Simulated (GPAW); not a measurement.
Here is a GPAW 26.7.0 calculation.

Contents of run.py:

```python
from ase import Atoms
from ase.dft.bandgap import bandgap
from ase.io import write
from ase.units import GPa
from gpaw import GPAW, PW, setup_paths

setup_paths.insert(0, '.')

atoms = Atoms(['Fe', 'Fe', 'Fe', 'Si'],
              cell=[[2.835638, 0.0, 0.0],
                    [0.0, 2.835638, 0.0],
                    [0.0, 0.0, 5.507041]],
              scaled_positions=[[0.5, 0.5, 0.242235],
                                [0.0, 0.0, 0.5],
                                [0.5, 0.5, 0.757765],
                                [0.0, 0.0, 0.0]],
              pbc=True)
atoms.set_initial_magnetic_moments([3.0, 3.0, 3.0, 0.0])

calc = GPAW(mode=PW(600),
            xc='PBEsol',
            kpts={'size': (7, 7, 4), 'gamma': True},
            occupations={'name': 'fermi-dirac', 'width': 0.05},
            setups={'Fe': ':d,4.0'},
            nbands=30,
            convergence={'density': 1e-05, 'energy': 1e-05},
            maxiter=150,
            txt='gpaw.txt')
atoms.calc = calc
energy = atoms.get_potential_energy()
forces = atoms.get_forces()
stress = atoms.get_stress()
calc.write('gs.gpw')
write('result.traj', atoms)
print(f'Energy: {energy:.6f} eV')
print('Forces (eV/A):')
print(forces.round(4))
print('Stress (GPa):', (stress / GPa).round(3))
print('Moments:', calc.get_magnetic_moments().round(3))
print('Fermi level:', round(calc.get_fermi_level(), 4), 'eV')
print(f'Gap: {bandgap(calc)[0]:.4f} eV, direct: {bandgap(calc, direct=True)[0]:.4f} eV')

path = atoms.cell.bandpath('GXMGZRAZ,XR,MA', npoints=80, eps=1e-4)
bs_calc = calc.fixed_density(kpts=path, symmetry='off', nbands=44,
                             convergence={'bands': 'CBM+6.0', 'eigenstates': 1e-6}, txt='bands.txt')
bs = bs_calc.band_structure()
bs.write('bs.json')
print(f'Gap on the path: {bandgap(bs_calc)[0]:.4f} eV')
```

Potentials or basis: PAW data sets generated in the run's folder for this functional, pw.

The run is started by

```console
$ gpaw-setup -f PBEsol Fe Si
$ OMP_NUM_THREADS=1 python run.py
```

(1) Estimate the pressure.

(2) What does it give for the site moments?

Answers

(1) 22.0 GPa.

(2) Fe +2.78, +3.10; Si -0.12 μB.

Caveat: the U is typed as a test and isn't derived for this compound.

Timing: the PBEsol+U band structure behind this (4 atoms in its input) took 4.7 min (wall time) on one thread of Arm Neoverse V1. The host was shared, so the time is rough.
